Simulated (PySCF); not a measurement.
**Sr at other levels of theory**

Starting from one script, swap the method and compare what comes out for Sr.

Method: method and basis as typed in the scripts; program: PySCF 2.14.0.

6 further runs of the same task are left out: 3 for a known fault of the program, 3 that didn't finish.

**1. The atom**

Sr: 1 atom, charge 0, spin multiplicity 1.

**2. The base run**

The input, input.py:

```python
from pyscf import gto, scf, mp

mol = gto.M(
    atom='Sr 0 0 0',
    basis='x2c-tzvpall',
    charge=0,
    spin=0,
    verbose=4,
)
mf = scf.RHF(mol)
mf = mf.sfx2c1e()
mf.kernel()
mp.MP2(mf, frozen=9).kernel()
mf.dip_moment()
print('orbital energies (hartree):', mf.mo_energy[..., max(0, mol.nelec[1]-3):mol.nelec[0]+3].round(4))
```

Launch:

```
$ OMP_NUM_THREADS=1 python input.py
```

What it wrote, cut to the lines that bear on the results:

```text
[lines on the frontier levels of each cycle are left out]
PySCF version 2.14.0

[INPUT] verbose = 4
[INPUT] num. atoms = 1
[INPUT] num. electrons = 38
[INPUT] charge = 0
[INPUT] spin (= nelec alpha-beta = 2S) = 0
[INPUT] symmetry False subgroup None
[INPUT] Mole.unit = angstrom
[INPUT] Symbol           X                Y                Z      unit          X                Y                Z       unit  Magmom
[INPUT]  1 Sr     0.000000000000   0.000000000000   0.000000000000 AA    0.000000000000   0.000000000000   0.000000000000 Bohr   0.0

nuclear repulsion = 0
number of shells = 4
number of NR pGTOs = 142
number of NR cGTOs = 63
basis = x2c-tzvpall
ecp = {}

******** <class 'pyscf.x2c.sfx2c1e.sfX2C1eRHF'> ********
method = sfX2C1eRHF
initial guess = minao
damping factor = 0
level_shift factor = 0
DIIS = <class 'pyscf.scf.diis.CDIIS'>
diis_start_cycle = 1
diis_space = 8
diis_damp = 0
SCF conv_tol = 1e-09
SCF conv_tol_grad = None
SCF max_cycles = 50
direct_scf = True
direct_scf_tol = 1e-13

******** <class 'pyscf.x2c.sfx2c1e.SpinFreeX2CHelper'> ********
approx = 1e
xuncontract = 1
Set gradient conv threshold to 3.16228e-05
Initial guess from minao.
init E= -3177.3395296179
cycle= 1 E= -3177.34831921983  delta_E= -0.00879  |g|= 0.00854  |ddm|= 0.298
cycle= 2 E= -3177.34835214904  delta_E= -3.29e-05  |g|= 0.002  |ddm|= 0.0686
cycle= 3 E= -3177.34835515231  delta_E= -3e-06  |g|= 0.000636  |ddm|= 0.0189
cycle= 4 E= -3177.34835565521  delta_E= -5.03e-07  |g|= 0.000171  |ddm|= 0.00866
cycle= 5 E= -3177.34835569942  delta_E= -4.42e-08  |g|= 2.66e-05  |ddm|= 0.00305
cycle= 6 E= -3177.34835569953  delta_E= -1.14e-10  |g|= 1.14e-06  |ddm|= 9.88e-05
Extra cycle  E= -3177.34835569953  delta_E= 2.27e-12  |g|= 4.64e-07  |ddm|= 1.28e-06
converged SCF energy = -3177.34835569953

******** <class 'pyscf.mp.mp2.RMP2'> ********
nocc = 10, nmo = 54
frozen orbitals 9
E(RMP2) = -3177.6685062939  E_corr = -0.320150594362936
E(SCS-RMP2) = -3177.64682122311  E_corr = -0.298465523577434
E_corr(same-spin) = -0.0989021419131798
E_corr(oppo-spin) = -0.221248452449757
Dipole moment(X, Y, Z, Debye):  0.00000, -0.00000, -0.00000
orbital energies (hartree): [-1.0952 -1.0952 -0.1812  0.0228  0.0228  0.0228]
```

Wall time 2.2 s (1 thread of Arm Neoverse V1, shared host); peak memory 0.17 GiB.

It gives: E(SCF) = -3177.348356 Eh, 6 cycles, E(MP2) − E(SCF) = -0.32015 Eh.

**3. TDHF**

Run 1 changes step after the SCF: mp2 → tddft; number of roots: none → 6.

input.py: that of step 2 with these lines changed.

```diff
@@ -1,2 +1,2 @@
-from pyscf import gto, scf, mp
+from pyscf import gto, scf, tdscf
 
@@ -12,3 +12,6 @@
 mf.kernel()
-mp.MP2(mf, frozen=9).kernel()
+td = tdscf.TDHF(mf)
+td.nstates = 6
+td.kernel()
+td.analyze()
 mf.dip_moment()
```

Launch:

```
$ OMP_NUM_THREADS=1 python input.py
```

What it wrote:

```text
PySCF version 2.14.0

[INPUT] verbose = 4
[INPUT] num. atoms = 1
[INPUT] num. electrons = 38
[INPUT] charge = 0
[INPUT] spin (= nelec alpha-beta = 2S) = 0
[INPUT] symmetry False subgroup None
[INPUT] Mole.unit = angstrom
[INPUT] Symbol           X                Y                Z      unit          X                Y                Z       unit  Magmom
[INPUT]  1 Sr     0.000000000000   0.000000000000   0.000000000000 AA    0.000000000000   0.000000000000   0.000000000000 Bohr   0.0

nuclear repulsion = 0
number of shells = 4
number of NR pGTOs = 142
number of NR cGTOs = 63
basis = x2c-tzvpall
ecp = {}

******** <class 'pyscf.x2c.sfx2c1e.sfX2C1eRHF'> ********
method = sfX2C1eRHF
initial guess = minao
damping factor = 0
level_shift factor = 0
DIIS = <class 'pyscf.scf.diis.CDIIS'>
diis_start_cycle = 1
diis_space = 8
diis_damp = 0
SCF conv_tol = 1e-09
SCF conv_tol_grad = None
SCF max_cycles = 50
direct_scf = True
direct_scf_tol = 1e-13

******** <class 'pyscf.x2c.sfx2c1e.SpinFreeX2CHelper'> ********
approx = 1e
xuncontract = 1
Set gradient conv threshold to 3.16228e-05
Initial guess from minao.
init E= -3177.3395296179
  HOMO = -0.17902734368322  LUMO = 0.0248049262563227  gap/eV = 5.54656
cycle= 1 E= -3177.34831921983  delta_E= -0.00879  |g|= 0.00854  |ddm|= 0.298
  HOMO = -0.180643822440139  LUMO = 0.0234427694734143  gap/eV = 5.55348
cycle= 2 E= -3177.34835214904  delta_E= -3.29e-05  |g|= 0.002  |ddm|= 0.0686
  HOMO = -0.181023986972118  LUMO = 0.023035962298931  gap/eV = 5.55275
cycle= 3 E= -3177.34835515231  delta_E= -3e-06  |g|= 0.000636  |ddm|= 0.0189
  HOMO = -0.181182988592003  LUMO = 0.0228502946866657  gap/eV = 5.55203
cycle= 4 E= -3177.34835565521  delta_E= -5.03e-07  |g|= 0.000171  |ddm|= 0.00866
  HOMO = -0.181238042735767  LUMO = 0.0227824042212301  gap/eV = 5.55168
cycle= 5 E= -3177.34835569942  delta_E= -4.42e-08  |g|= 2.66e-05  |ddm|= 0.00305
  HOMO = -0.181237147921969  LUMO = 0.0227815628856922  gap/eV = 5.55163
cycle= 6 E= -3177.34835569953  delta_E= -1.14e-10  |g|= 1.14e-06  |ddm|= 9.88e-05
  HOMO = -0.181237185554394  LUMO = 0.0227815425330253  gap/eV = 5.55163
Extra cycle  E= -3177.34835569953  delta_E= 2.27e-12  |g|= 4.64e-07  |ddm|= 1.28e-06
converged SCF energy = -3177.34835569953

******** <class 'pyscf.tdscf.rhf.TDHF'> for <class 'pyscf.x2c.sfx2c1e.sfX2C1eRHF'> ********
nstates = 6 singlet
deg_eia_thresh = 1.000e-03
wfnsym = None
conv_tol = 1e-05
eigh lindep = 1e-12
eigh level_shift = 0
eigh max_cycle = 100

Excitation energies (eV)
[2.61623279 2.61623284 2.61623298 2.79571232 2.79571234 2.79571238]

** Singlet excitation energies and oscillator strengths **
Excited State   1:      2.61623 eV    473.90 nm  f=0.6897
      19 -> 20       -0.71190
Excited State   2:      2.61623 eV    473.90 nm  f=0.6897
      19 -> 21       -0.24103
      19 -> 22       -0.66985
Excited State   3:      2.61623 eV    473.90 nm  f=0.6897
      19 -> 21        0.66999
      19 -> 22       -0.24108
Excited State   4:      2.79571 eV    443.48 nm  f=0.0000
      19 -> 25       -0.23648
      19 -> 26       -0.54146
      19 -> 27       -0.25519
      19 -> 31       -0.20612
      19 -> 32       -0.18881
Excited State   5:      2.79571 eV    443.48 nm  f=0.0000
      19 -> 23        0.19676
      19 -> 24       -0.28954
      19 -> 25        0.34477
      19 -> 27       -0.41795
      19 -> 30       -0.20996
      19 -> 33        0.15755
Excited State   6:      2.79571 eV    443.48 nm  f=0.0000
      19 -> 24        0.52952
      19 -> 26        0.15701
      19 -> 27       -0.33294
      19 -> 29        0.23524
      19 -> 30       -0.12778
      19 -> 32        0.11258

** Transition electric dipole moments (AU) **
state          X           Y           Z        Dip. S.      Osc.
  1        -0.0278      1.7583     -2.7691     10.7602      0.6897
  2        -2.9603     -1.2063     -0.7362     10.7602      0.6897
  3        -1.4129      2.4927      1.5970     10.7602      0.6897
  4         0.0000     -0.0000     -0.0000      0.0000      0.0000
  5         0.0000     -0.0000     -0.0000      0.0000      0.0000
  6        -0.0000     -0.0000      0.0000      0.0000      0.0000

** Transition velocity dipole moments (imaginary part, AU) **
state          X           Y           Z        Dip. S.      Osc.
  1        -0.0027      0.1695     -0.2669      0.0999      0.6930
  2        -0.2853     -0.1163     -0.0710      0.0999      0.6930
  3        -0.1362      0.2402      0.1539      0.0999      0.6930
  4         0.0000     -0.0000     -0.0000      0.0000      0.0000
  5         0.0000     -0.0000     -0.0000      0.0000      0.0000
  6        -0.0000     -0.0000     -0.0000      0.0000      0.0000

** Transition magnetic dipole moments (imaginary part, AU) **
state          X           Y           Z
  1         0.0000      0.0000      0.0000
  2        -0.0000      0.0000     -0.0000
  3         0.0000      0.0000      0.0000
  4        -0.0000      0.0000     -0.0000
  5        -0.0000     -0.0000     -0.0000
  6         0.0000      0.0000      0.0000
Dipole moment(X, Y, Z, Debye):  0.00000, -0.00000, -0.00000
orbital energies (hartree): [-1.0952 -1.0952 -0.1812  0.0228  0.0228  0.0228]
```

It took 6.2 s on 1 thread of Arm Neoverse V1, shared host.

Result: E(SCF) = -3177.348356 Eh (no change), 6 cycles, excitations 2.62, 2.62, 2.62, 2.80, 2.80 eV.

The absorption lines that the run found.

```
excitation energy (eV)  relative intensity
                  2.62                 100
```

**4. TDHF**

Run 2 changes step after the SCF: mp2 → tddft; number of roots: none → 3.

input.py: that of step 2 with these lines changed.

```diff
@@ -1,2 +1,2 @@
-from pyscf import gto, scf, mp
+from pyscf import gto, scf, tdscf
 
@@ -12,3 +12,6 @@
 mf.kernel()
-mp.MP2(mf, frozen=9).kernel()
+td = tdscf.TDHF(mf)
+td.nstates = 3
+td.kernel()
+td.analyze()
 mf.dip_moment()
```

Launch:

```
$ OMP_NUM_THREADS=1 python input.py
```

What it wrote:

```text
PySCF version 2.14.0

[INPUT] verbose = 4
[INPUT] num. atoms = 1
[INPUT] num. electrons = 38
[INPUT] charge = 0
[INPUT] spin (= nelec alpha-beta = 2S) = 0
[INPUT] symmetry False subgroup None
[INPUT] Mole.unit = angstrom
[INPUT] Symbol           X                Y                Z      unit          X                Y                Z       unit  Magmom
[INPUT]  1 Sr     0.000000000000   0.000000000000   0.000000000000 AA    0.000000000000   0.000000000000   0.000000000000 Bohr   0.0

nuclear repulsion = 0
number of shells = 4
number of NR pGTOs = 142
number of NR cGTOs = 63
basis = x2c-tzvpall
ecp = {}

******** <class 'pyscf.x2c.sfx2c1e.sfX2C1eRHF'> ********
method = sfX2C1eRHF
initial guess = minao
damping factor = 0
level_shift factor = 0
DIIS = <class 'pyscf.scf.diis.CDIIS'>
diis_start_cycle = 1
diis_space = 8
diis_damp = 0
SCF conv_tol = 1e-09
SCF conv_tol_grad = None
SCF max_cycles = 50
direct_scf = True
direct_scf_tol = 1e-13

******** <class 'pyscf.x2c.sfx2c1e.SpinFreeX2CHelper'> ********
approx = 1e
xuncontract = 1
Set gradient conv threshold to 3.16228e-05
Initial guess from minao.
init E= -3177.3395296179
  HOMO = -0.17902734368322  LUMO = 0.0248049262563227  gap/eV = 5.54656
cycle= 1 E= -3177.34831921983  delta_E= -0.00879  |g|= 0.00854  |ddm|= 0.298
  HOMO = -0.180643822440139  LUMO = 0.0234427694734143  gap/eV = 5.55348
cycle= 2 E= -3177.34835214904  delta_E= -3.29e-05  |g|= 0.002  |ddm|= 0.0686
  HOMO = -0.181023986972118  LUMO = 0.023035962298931  gap/eV = 5.55275
cycle= 3 E= -3177.34835515231  delta_E= -3e-06  |g|= 0.000636  |ddm|= 0.0189
  HOMO = -0.181182988592003  LUMO = 0.0228502946866657  gap/eV = 5.55203
cycle= 4 E= -3177.34835565521  delta_E= -5.03e-07  |g|= 0.000171  |ddm|= 0.00866
  HOMO = -0.181238042735767  LUMO = 0.0227824042212301  gap/eV = 5.55168
cycle= 5 E= -3177.34835569942  delta_E= -4.42e-08  |g|= 2.66e-05  |ddm|= 0.00305
  HOMO = -0.181237147921969  LUMO = 0.0227815628856922  gap/eV = 5.55163
cycle= 6 E= -3177.34835569953  delta_E= -1.14e-10  |g|= 1.14e-06  |ddm|= 9.88e-05
  HOMO = -0.181237185554394  LUMO = 0.0227815425330253  gap/eV = 5.55163
Extra cycle  E= -3177.34835569953  delta_E= 2.27e-12  |g|= 4.64e-07  |ddm|= 1.28e-06
converged SCF energy = -3177.34835569953

******** <class 'pyscf.tdscf.rhf.TDHF'> for <class 'pyscf.x2c.sfx2c1e.sfX2C1eRHF'> ********
nstates = 3 singlet
deg_eia_thresh = 1.000e-03
wfnsym = None
conv_tol = 1e-05
eigh lindep = 1e-12
eigh level_shift = 0
eigh max_cycle = 100

Excitation energies (eV)
[2.61623278 2.61623279 2.61623279]

** Singlet excitation energies and oscillator strengths **
Excited State   1:      2.61623 eV    473.90 nm  f=0.6897
      19 -> 21        0.70145
      19 -> 22       -0.12239
Excited State   2:      2.61623 eV    473.90 nm  f=0.6897
      19 -> 20       -0.71205
Excited State   3:      2.61623 eV    473.90 nm  f=0.6897
      19 -> 21        0.12239
      19 -> 22        0.70145

** Transition electric dipole moments (AU) **
state          X           Y           Z        Dip. S.      Osc.
  1        -0.8835      2.6689      1.6901     10.7602      0.6897
  2        -0.0884      1.7334     -2.7835     10.7602      0.6897
  3         3.1578      0.7953      0.3949     10.7602      0.6897

** Transition velocity dipole moments (imaginary part, AU) **
state          X           Y           Z        Dip. S.      Osc.
  1        -0.0852      0.2572      0.1629      0.0999      0.6930
  2        -0.0085      0.1671     -0.2683      0.0999      0.6930
  3         0.3043      0.0766      0.0381      0.0999      0.6930

** Transition magnetic dipole moments (imaginary part, AU) **
state          X           Y           Z
  1         0.0000     -0.0000      0.0000
  2         0.0000      0.0000      0.0000
  3         0.0000     -0.0000      0.0000
Dipole moment(X, Y, Z, Debye):  0.00000, -0.00000, -0.00000
orbital energies (hartree): [-1.0952 -1.0952 -0.1812  0.0228  0.0228  0.0228]
```

Wall time 4.7 s (1 thread of Arm Neoverse V1, shared host).

Result: E(SCF) = -3177.348356 Eh (no change), 6 cycles, excitations 2.62, 2.62, 2.62 eV.

Spectrum from the printed roots.

```
excitation energy (eV)  relative intensity
                  2.62                 100
```

**5. SCF alone**

Run 3 changes step after the SCF: mp2 → none.

input.py: that of step 2 with these lines changed.

```diff
@@ -1,2 +1,2 @@
-from pyscf import gto, scf, mp
+from pyscf import gto, scf
 
@@ -12,3 +12,2 @@
 mf.kernel()
-mp.MP2(mf, frozen=9).kernel()
 mf.dip_moment()
```

Launch:

```
$ OMP_NUM_THREADS=1 python input.py
```

What it wrote, cut to the lines that bear on the results:

```text
[lines on the frontier levels of each cycle are left out]
PySCF version 2.14.0

[INPUT] verbose = 4
[INPUT] num. atoms = 1
[INPUT] num. electrons = 38
[INPUT] charge = 0
[INPUT] spin (= nelec alpha-beta = 2S) = 0
[INPUT] symmetry False subgroup None
[INPUT] Mole.unit = angstrom
[INPUT] Symbol           X                Y                Z      unit          X                Y                Z       unit  Magmom
[INPUT]  1 Sr     0.000000000000   0.000000000000   0.000000000000 AA    0.000000000000   0.000000000000   0.000000000000 Bohr   0.0

nuclear repulsion = 0
number of shells = 4
number of NR pGTOs = 142
number of NR cGTOs = 63
basis = x2c-tzvpall
ecp = {}

******** <class 'pyscf.x2c.sfx2c1e.sfX2C1eRHF'> ********
method = sfX2C1eRHF
initial guess = minao
damping factor = 0
level_shift factor = 0
DIIS = <class 'pyscf.scf.diis.CDIIS'>
diis_start_cycle = 1
diis_space = 8
diis_damp = 0
SCF conv_tol = 1e-09
SCF conv_tol_grad = None
SCF max_cycles = 50
direct_scf = True
direct_scf_tol = 1e-13

******** <class 'pyscf.x2c.sfx2c1e.SpinFreeX2CHelper'> ********
approx = 1e
xuncontract = 1
Set gradient conv threshold to 3.16228e-05
Initial guess from minao.
init E= -3177.3395296179
cycle= 1 E= -3177.34831921983  delta_E= -0.00879  |g|= 0.00854  |ddm|= 0.298
cycle= 2 E= -3177.34835214904  delta_E= -3.29e-05  |g|= 0.002  |ddm|= 0.0686
cycle= 3 E= -3177.34835515231  delta_E= -3e-06  |g|= 0.000636  |ddm|= 0.0189
cycle= 4 E= -3177.34835565521  delta_E= -5.03e-07  |g|= 0.000171  |ddm|= 0.00866
cycle= 5 E= -3177.34835569942  delta_E= -4.42e-08  |g|= 2.66e-05  |ddm|= 0.00305
cycle= 6 E= -3177.34835569953  delta_E= -1.14e-10  |g|= 1.14e-06  |ddm|= 9.88e-05
Extra cycle  E= -3177.34835569953  delta_E= 2.27e-12  |g|= 4.64e-07  |ddm|= 1.28e-06
converged SCF energy = -3177.34835569953
Dipole moment(X, Y, Z, Debye):  0.00000, -0.00000, -0.00000
orbital energies (hartree): [-1.0952 -1.0952 -0.1812  0.0228  0.0228  0.0228]
```

Run time: 2 s. Hardware: 1 thread of Arm Neoverse V1, shared host.

Result: E(SCF) = -3177.348356 Eh (no change), 6 cycles.

**6. UHF**

Run 4 changes SCF type: RHF → UHF.

The input, input.py:

```python
from pyscf import gto, scf, mp

mol = gto.M(
    atom='Sr 0 0 0',
    basis='x2c-tzvpall',
    charge=0,
    spin=0,
    verbose=4,
)
mf = scf.UHF(mol)
mf = mf.sfx2c1e()
mf.kernel()
mp.MP2(mf, frozen=9).kernel()
mf.dip_moment()
print('orbital energies (hartree):', [e[max(0, n-3):n+3].round(4) for e, n in zip(mf.mo_energy, mol.nelec)])
```

Launch:

```
$ OMP_NUM_THREADS=1 python input.py
```

What it wrote:

```text
PySCF version 2.14.0

[INPUT] verbose = 4
[INPUT] num. atoms = 1
[INPUT] num. electrons = 38
[INPUT] charge = 0
[INPUT] spin (= nelec alpha-beta = 2S) = 0
[INPUT] symmetry False subgroup None
[INPUT] Mole.unit = angstrom
[INPUT] Symbol           X                Y                Z      unit          X                Y                Z       unit  Magmom
[INPUT]  1 Sr     0.000000000000   0.000000000000   0.000000000000 AA    0.000000000000   0.000000000000   0.000000000000 Bohr   0.0

nuclear repulsion = 0
number of shells = 4
number of NR pGTOs = 142
number of NR cGTOs = 63
basis = x2c-tzvpall
ecp = {}

******** <class 'pyscf.x2c.sfx2c1e.sfX2C1eUHF'> ********
method = sfX2C1eUHF
initial guess = minao
damping factor = 0
level_shift factor = 0
DIIS = <class 'pyscf.scf.diis.CDIIS'>
diis_start_cycle = 1
diis_space = 8
diis_damp = 0
SCF conv_tol = 1e-09
SCF conv_tol_grad = None
SCF max_cycles = 50
direct_scf = True
direct_scf_tol = 1e-13
number electrons alpha = 19  beta = 19

******** <class 'pyscf.x2c.sfx2c1e.SpinFreeX2CHelper'> ********
approx = 1e
xuncontract = 1
Set gradient conv threshold to 3.16228e-05
init E= -3177.3395296179
[... the frontier-level lines of each cycle are left out ...]
cycle= 1 E= -3177.34831921982  delta_E= -0.00879  |g|= 0.00604  |ddm|= 0.211
cycle= 2 E= -3177.34835214905  delta_E= -3.29e-05  |g|= 0.00142  |ddm|= 0.0485
cycle= 3 E= -3177.34835515231  delta_E= -3e-06  |g|= 0.00045  |ddm|= 0.0134
cycle= 4 E= -3177.34835565522  delta_E= -5.03e-07  |g|= 0.000121  |ddm|= 0.00612
cycle= 5 E= -3177.34835569942  delta_E= -4.42e-08  |g|= 1.88e-05  |ddm|= 0.00215
cycle= 6 E= -3177.34835569953  delta_E= -1.1e-10  |g|= 8.05e-07  |ddm|= 6.99e-05
Extra cycle  E= -3177.34835569953  delta_E= -1.82e-12  |g|= 3.28e-07  |ddm|= 9.06e-07
converged SCF energy = -3177.34835569953  <S^2> = -1.4210855e-14  2S+1 = 1

******** <class 'pyscf.mp.ump2.UMP2'> ********
nocc = (np.int64(10), np.int64(10)), nmo = (54, 54)
frozen orbitals 9
E(UMP2) = -3177.6685062939  E_corr = -0.320150594362934
E(SCS-UMP2) = -3177.64682122311  E_corr = -0.298465523577432
E_corr(same-spin) = -0.098902141913179
E_corr(oppo-spin) = -0.221248452449755
Dipole moment(X, Y, Z, Debye):  0.00000, -0.00000, -0.00000
orbital energies (hartree): [array([-1.0952, -1.0952, -0.1812,  0.0228,  0.0228,  0.0228]), array([-1.0952, -1.0952, -0.1812,  0.0228,  0.0228,  0.0228])]
```

It took 2.4 s on 1 thread of Arm Neoverse V1, shared host.

This run: E(SCF) = -3177.348356 Eh (no change), 6 cycles, E(MP2) − E(SCF) = -0.32015 Eh.

**7. Side by side**

```
      run  E(SCF) (hartree)  from base (eV)  cycles  gap (eV)                           after the SCF
     base      -3177.348356               0       6      5.55  MP2 correlation -8.712 eV, core frozen
     TDHF      -3177.348356          0.0000       6      5.55               lowest root found 2.62 eV
     TDHF      -3177.348356          0.0000       6      5.55               lowest root found 2.62 eV
SCF alone      -3177.348356          0.0000       6      5.55                                     n/a
      UHF      -3177.348356          0.0000       6      5.55  MP2 correlation -8.712 eV, core frozen
```

Wall time on 1 thread of Arm Neoverse V1, shared host, start-up included: base 2.2 s; TDHF 6.2 s; TDHF 4.7 s; SCF alone 2 s; UHF 2.4 s.

**Reading.** With UHF the SCF ends at the base energy.
